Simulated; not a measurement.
# AcTe (wurtzite): the equilibrium volume

Aim: the volume at which the pressure of AcTe (wurtzite) vanishes. The start comes from a prototype table, not from a measured structure.

Computed with an electronic-structure code (DFT LDA, scalar-relativistic, plane waves, PAW, unless a step's input says otherwise).

1 further run of the same task is left out (it didn't finish).

**1. The system as given**

It takes space group P6_3mc (No. 186, hexagonal). The conventional cell has a = 5.286 Å, b = 5.286 Å, c = 8.657 Å, α = 90.00°, β = 90.00°, γ = 120.00°. Around Ac (site symmetry 3m) lie 4 Te at 3.24 Å. Te (site symmetry 3m) has 4 Ac at 3.24 Å as nearest neighbours.

Coordinates:

```cif
data_structure
_symmetry_space_group_name_H-M 'P 1'
_symmetry_Int_Tables_number 1
_cell_length_a 5.2859
_cell_length_b 5.2859
_cell_length_c 8.6570
_cell_angle_alpha 90.000
_cell_angle_beta 90.000
_cell_angle_gamma 120.000
_cell_volume 209.48
loop_
_atom_site_label
_atom_site_type_symbol
_atom_site_fract_x
_atom_site_fract_y
_atom_site_fract_z
_atom_site_occupancy
Ac1 Ac 0.66667 0.33333 0.00000 1
Ac2 Ac 0.33333 0.66667 0.50000 1
Te1 Te 0.66667 0.33333 0.62520 1
Te2 Te 0.33333 0.66667 0.12520 1
```

**2. At the starting volume (LDA, 4×4×2 mesh)**

input.yaml reads:

```yaml
crystal:
  lattice:
    - [5.2858786869, 0.0, 0.0]
    - [-2.6429393435, 4.5777052242, 0.0]
    - [0.0, 0.0, 8.6570488648]
  atoms:
    - { symbol: Ac, position: [0.6666666667, 0.3333333333, 0.0] }
    - { symbol: Ac, position: [0.3333333333, 0.6666666667, 0.5] }
    - { symbol: Te, position: [0.6666666667, 0.3333333333, 0.6252] }
    - { symbol: Te, position: [0.3333333333, 0.6666666667, 0.1252] }
basis:
  ecutwfc: 600
  ecutrho_ratio: 5
kpoints:
  mp_grid: { grid: [4, 4, 2] }
hamiltonian:
  xc: lda
scf:
  occupations: { method: gaussian, width: 0.05 }
output:
  forces: true
  stress: true
  eigenvalues: true
```

What it wrote (excerpt; [...] marks lines left out):

```text
Warning: RAYON_NUM_THREADS=4 ignored (pool sized by the plan → 4); use --threads N
[...]
Pseudopotentials: kind: paw
Pseudopotential: Ac, paw, valence charge 21, recommended cutoff 590 eV (normal), Ac.paw
Pseudopotential: Te, paw, valence charge 16, recommended cutoff 420 eV (normal), Te.paw
Functional definition: SPW92
[...]
Crystal: 4 atoms, lattice volume = 209.476 Å³
Basis set: ecut = 600 eV, 7019 PW (Γ)
Bands: 45, of which v1, the nominal top of the filled ones, is band 37 counted from 1 (36 counted from 0)
Symmetry: 12 space group operations
Space group: P63mc (ITA 186), of the structure as read, at distance tolerance 5.9e-5 Å
k-points: 8 of 32
[...]
SCF iter   1: F=—  HF=-45012.201091 eV  |F-HF|=—  |Δ(HF+E_count)|=         —  Δρ=3.62e-2  dr2=5.53e0  ethr=3.10e-3  ⟨swp⟩=16.6  Hψ=2192  notcnv=0
[...]
SCF iter  11: F=-45010.057172 eV  HF=-45010.057172 eV  |F-HF|=6.41e-9  |Δ(HF+E_count)|=   1.50e-8  Δρ=3.53e-6  dr2=2.36e-8  ethr=1.35e-10  ⟨swp⟩=16.1  Hψ=2170  notcnv=0
[...]
SCF converged after 11 iterations
Free energy (F): -45010.057172 eV
[...]
E sigma→0 (E₀):  -45010.049901 eV
Entropy (-TS):   -0.014542 eV (-3.636 meV/atom)
Fermi energy:    8.160663 eV
[...]
--- Forces (eV/Å), atoms counted from 1 ---
  atom   1  Ac    -0.00000000     0.00000000    -0.12756656
  atom   2  Ac     0.00000000    -0.00000000    -0.12756656
  atom   3  Te     0.00000000    -0.00000000     0.12750542
  atom   4  Te    -0.00000000     0.00000000     0.12750542
[...]
--- Stress (GPa, compression-positive) ---
       -1.871717       0.000000       0.000000
        0.000000      -1.871717       0.000000
        0.000000       0.000000      -2.308819
  P = ⅓ Tr σ = -2.0174 GPa (-20.174 kbar)
--- Band table (eV; the first three rows and the last of 8) ---
[...]
```

Run time: 7.1 s. Hardware: 4 threads of an Arm CPU, shared host; peak memory 0.92 GiB.

This gives: volume 52.369 Å³/atom, pressure -2.02 GPa, a metal on this mesh.

**3. Shape and atoms relaxed at this volume (LDA, 4×4×2 mesh)**

input.yaml: that of step 2 with these lines changed.

```diff
@@ -23 +23,5 @@
   eigenvalues: true
+relax:
+  f_tol: 0.04
+  max_steps: 40
+  cell: { stress_tol: 0.4, fix: [volume] }
```

What it wrote:

```text
Warning: RAYON_NUM_THREADS=4 ignored (pool sized by the plan → 4); use --threads N
Engine: dft, aarch64-unknown-linux-gnu
Pseudopotentials: kind: paw
Pseudopotential: Ac, paw, valence charge 21, recommended cutoff 590 eV (normal), Ac.paw
Pseudopotential: Te, paw, valence charge 16, recommended cutoff 420 eV (normal), Te.paw
Functional definition: SPW92
  exchange = slater_x
  correlation = pw_c
Crystal: 4 atoms, lattice volume = 209.476 Å³
Basis set: ecut = 600 eV, 7019 PW (Γ)
Bands: 45, of which v1, the nominal top of the filled ones, is band 37 counted from 1 (36 counted from 0)
Symmetry: 12 space group operations
Space group: P63mc (ITA 186), of the structure as read, at distance tolerance 5.9e-5 Å
k-points: 8 of 32
Non-local potential: Ac, projectors of the file, l = 0: 3, l = 1: 3, l = 2: 3, l = 3: 3
Non-local potential: Te, projectors of the file, l = 0: 2, l = 1: 2, l = 2: 2, l = 3: 2
PAW form: soft (Blöchl's): semilocal exchange-correlation on the pseudo side does not see the compensation charge
PAW frozen core: Ac, regenerated for the run's functional, and the local potential with it (the file was generated under x = pbe(κ = 0.804, μ = 0.2195149727645171), c = pbe(β = 0.06672455060314922))
PAW frozen core: Te, regenerated for the run's functional, and the local potential with it (the file was generated under x = pbe(κ = 0.804, μ = 0.2195149727645171), c = pbe(β = 0.06672455060314922))
PAW one-centre angular grid: Ac, 590 points (default); XC on 64 Gauss nodes
PAW one-centre angular grid: Te, 590 points (default); XC on 64 Gauss nodes
Initial density: superposition of atomic densities (chi_scale 0.1, normalization cell, long waves kept (reshape's long-wave potential 0.00 eV rms))
Initial wavefunctions: pseudopotential atomic-orbital guess
Functional: x = slater, c = lda
SCF iter   1: F=—  HF=-45012.201092 eV  |F-HF|=—  |Δ(HF+E_count)|=         —  Δρ=3.62e-2  dr2=5.53e0  ethr=3.10e-3  ⟨swp⟩=16.6  Hψ=2192  notcnv=0
preconditioner: auto → LDOS  [metal: Δε(μ)=0.029 eV  Ē_g=5.594 eV  σ=0.050 eV  W_gap=0.31  n_scr=36 (ndim 8)  ℏωp=10.9 eV  f_vac=0.065  D(μ)=11.27/eV (n_scr^D=110)  β→1.0]
SCF iter   2: F=—  HF=-45010.771973 eV  |F-HF|=—  |Δ(HF+E_count)|=    1.43e0  Δρ=2.47e-2  dr2=2.05e0  ethr=3.10e-3  ⟨swp⟩=5.6  Hψ=987  notcnv=0  defer=17
SCF iter   3: F=—  HF=-45010.109998 eV  |F-HF|=—  |Δ(HF+E_count)|=   6.62e-1  Δρ=7.34e-3  dr2=2.23e-1  ethr=2.77e-3  ⟨swp⟩=3.6  Hψ=707  notcnv=0  defer=17
SCF iter   4: F=—  HF=-45010.071632 eV  |F-HF|=—  |Δ(HF+E_count)|=   3.84e-2  Δρ=4.14e-3  dr2=8.00e-2  ethr=3.01e-4  ⟨swp⟩=4.1  Hψ=631  notcnv=0  defer=17
SCF iter   5: F=—  HF=-45010.056873 eV  |F-HF|=—  |Δ(HF+E_count)|=   1.48e-2  Δρ=1.95e-3  dr2=1.52e-2  ethr=1.08e-4  ⟨swp⟩=3.4  Hψ=557  notcnv=0  defer=17
SCF iter   6: F=—  HF=-45010.057289 eV  |F-HF|=—  |Δ(HF+E_count)|=   4.15e-4  Δρ=9.40e-4  dr2=2.35e-3  ethr=2.05e-5  ⟨swp⟩=2.6  Hψ=616  notcnv=0  defer=17
SCF iter   7: F=—  HF=-45010.057217 eV  |F-HF|=—  |Δ(HF+E_count)|=   7.17e-5  Δρ=3.78e-4  dr2=3.13e-4  ethr=3.17e-6  ⟨swp⟩=2.0  Hψ=560  notcnv=0  defer=17
SCF iter   8: F=—  HF=-45010.057174 eV  |F-HF|=—  |Δ(HF+E_count)|=   4.29e-5  Δρ=6.96e-5  dr2=1.46e-5  ethr=4.23e-7  ⟨swp⟩=2.0  Hψ=560  notcnv=0  defer=17
SCF iter   9: F=—  HF=-45010.057170 eV  |F-HF|=—  |Δ(HF+E_count)|=   3.70e-6  Δρ=2.66e-5  dr2=2.05e-6  ethr=1.97e-8  ⟨swp⟩=3.0  Hψ=699  notcnv=0  defer=17
SCF iter  10: F=—  HF=-45010.057172 eV  |F-HF|=—  |Δ(HF+E_count)|=   1.37e-6  Δρ=1.49e-5  dr2=4.05e-7  ethr=2.77e-9  ⟨swp⟩=2.0  Hψ=634  notcnv=0  defer=17
SCF iter  11: F=-45010.057172 eV  HF=-45010.057172 eV  |F-HF|=6.67e-9  |Δ(HF+E_count)|=   1.53e-8  Δρ=3.48e-6  dr2=2.24e-8  ethr=1.35e-10  ⟨swp⟩=21.2  Hψ=2439  notcnv=0
SCF 1 converged in 11 iterations: F = -45010.057172 eV  dr2 = 2.24e-8
relax step   1: F+E_penalty+E_count = -45010.05717172 eV  Δ(F+E_penalty+E_count) = +0.000e0 eV  max|allowed force component| = 1.275e-1 eV/Å  Δτ_max = 0.0000 Å  P = -2.017 GPa  Ω = 209.476 Å³  fix = [volume]  reactions: volume -2.017 GPa  (11 SCF iters, dr2 threshold 1.00e-7 eV, accepted)
[... 11 lines left out ...]
relax step   2: F+E_penalty+E_count = -45010.06152829 eV  Δ(F+E_penalty+E_count) = -4.357e-3 eV  max|allowed force component| = 3.046e-2 eV/Å  Δτ_max = 0.0221 Å  P = -2.040 GPa  Ω = 209.476 Å³  energy of the carried Pulay correction = +2.984e-17 eV  fix = [volume]  reactions: volume -2.040 GPa  (6 SCF iters, dr2 threshold 4.00e-7 eV, accepted)
[... 8 lines left out ...]
relax step   3: F+E_penalty+E_count = -45010.06152787 eV  Δ(F+E_penalty+E_count) = +4.192e-7 eV  max|allowed force component| = 3.047e-2 eV/Å  Δτ_max = 0.0000 Å  P = -2.040 GPa  Ω = 209.476 Å³  fix = [volume]  reactions: volume -2.040 GPa  stress off target by 2.28e-1 GPa on what of the cell is left free  SCF on the basis re-selected at this cell (its energy is not comparable with the rows above)  (4 SCF iters)
basis re-selected at this cell: Δ(F+E_penalty+E_count) = +4.192e-7 eV, ΔP = +0.000 GPa vs the last step (what re-selecting the basis moved, of the pressure what is left beyond the Pulay correction that the steps carried, after the strain that the cell walked since its last selection, with what the two solves' SCF thresholds leave and, on support functions, any second-order correction that the steps lacked; it is no measure of the basis error at this ecutwfc). This SCF's stress stands 2.28e-1 GPa from its target on what of the cell is left free (relax.cell.stress_tol is 4.00e-1 GPa) and its largest allowed force component is 3.05e-2 eV/Å (relax.f_tol is 4.00e-2 eV/Å): within both
SCF converged after 4 iterations
Free energy (F): -45010.061528 eV
Harris-Foulkes:  -45010.061528 eV  (|F-HF|=3.76e-9)
Internal energy: -45010.047805 eV  (E = F + TS)
E sigma→0 (E₀):  -45010.054666 eV
Entropy (-TS):   -0.013723 eV (-3.431 meV/atom)
Fermi energy:    8.155181 eV
--- Per-component energies (eV) ---
  E_band       = -2103.193402
  E_kinetic    = 1154.329599
  E_local      = -11515.884199  (includes V_loc(G=0)·N_el)
  E_nonlocal   = 667.153007
  E_hartree    = 4947.283783
  E_xc         = -1471.672585
  E_vxc        = -656.872988  (∫ρ·V_xc dr)
  E_paw        = -31616.014878  (= ΣΔE_a)
  E_vpaw       = -1646.486470  (= ΣTr[D̂ρ^β])
  E_aug_tail   = 0.001385  (compensation charges beyond the density's cutoff)
  E_ewald      = -7177.320434
  E_core_change = 2.076517  (= ΣΔE_core)
  E_smearing   = -0.013723  (= −TS)
  E_closure    = -0.000000  (closes the sum)
  Σ components = -45010.061528   (vs F -45010.061528, Δ=0.00e0)
--- Forces (eV/Å), atoms counted from 1 ---
  atom   1  Ac    -0.00000000    -0.00000000     0.03047423
  atom   2  Ac     0.00000000     0.00000000     0.03047423
  atom   3  Te    -0.00000000     0.00000000    -0.03047460
  atom   4  Te    -0.00000000    -0.00000000    -0.03047460
  max |Σ_I F_I| component: 7.54e-7 eV/Å
--- Stress (GPa, compression-positive) ---
       -2.154118       0.000000      -0.000000
        0.000000      -2.154118      -0.000000
       -0.000000      -0.000000      -1.812695
  P = ⅓ Tr σ = -2.0403 GPa (-20.403 kbar)
--- Band table (eV; the first three rows and the last of 8) ---
  k-point 0: bands = ["-67.8319", "-67.8319", "-67.8319", "-67.8319", "-67.8204", "-67.8204", "-67.8204", "-67.8204", "-67.8080", "-67.8079", "-29.2899", "-29.2871", "-29.2871", "-29.2871", "-29.2871", "-29.2832", "-29.2751", "-29.2751", "-29.2751", "-29.2751", "-28.7244", "-28.7146", "-8.5393", "-8.3427", "-8.3427", "-8.3195", "-8.3195", "-8.2950", "-4.0379", "-3.5775", "4.0472", "4.3550", "4.3550", "4.3642", "4.6388", "4.6388", "7.1799", "8.4386", "8.4386", "8.7284", "9.2646", "9.5059", "9.5059", "10.0460", "10.2474"]
[... 3 lines left out ...]
--- Relaxed structure (2 steps of the walk, 2 accepted, 1 SCFs on fresh bases) ---
  F+E_penalty+E_count = -45010.06152787 eV   max|allowed force component| = 3.047e-2 eV/Å   (the final SCF, on the basis selected at the relaxed cell)
  cell:  # Å, volume = 209.4763 Å³
    - [5.284461572138974, 2.885972418105416e-11, 2.856898420476762e-35]
    - [-2.6422307860944803, 4.576477966780574, -6.376742426634967e-35]
    - [4.678940000901353e-35, -9.357880001802706e-35, 8.661692545754642]
  atoms:
    - { symbol: Ac, position: [0.6666666666666666, 0.3333333333333333, -0.0025564336429705395] }
    - { symbol: Ac, position: [0.3333333333333333, 0.6666666666666666, 0.4974435663570294] }
    - { symbol: Te, position: [0.6666666666666666, 0.3333333333333333, 0.6277564336429705] }
    - { symbol: Te, position: [0.3333333333333333, 0.6666666666666666, 0.12775643364297057] }
```

It took 19 s on 4 threads of an Arm CPU, shared host; peak memory 0.98 GiB.

Step by step:

| step | energy from step 1 (meV/atom) | largest force component (eV/Å) | pressure (GPa) | volume (Å³/atom) |
| --- | --- | --- | --- | --- |
| 1 | 0.0 | 0.128 | -2.02 | 52.369 |
| 2 | -1.1 | 0.030 | -2.04 | 52.369 |
| 3 | -1.1 | 0.030 | -2.04 | 52.369 |

Step 1 is the start. Step 3 repeats the geometry before it on a plane-wave basis chosen anew for the final cell, which leaves the energy as it was.

Result: volume 52.369 Å³/atom, pressure -2.04 GPa, metallic.

(Continued in part 2 of 2.)
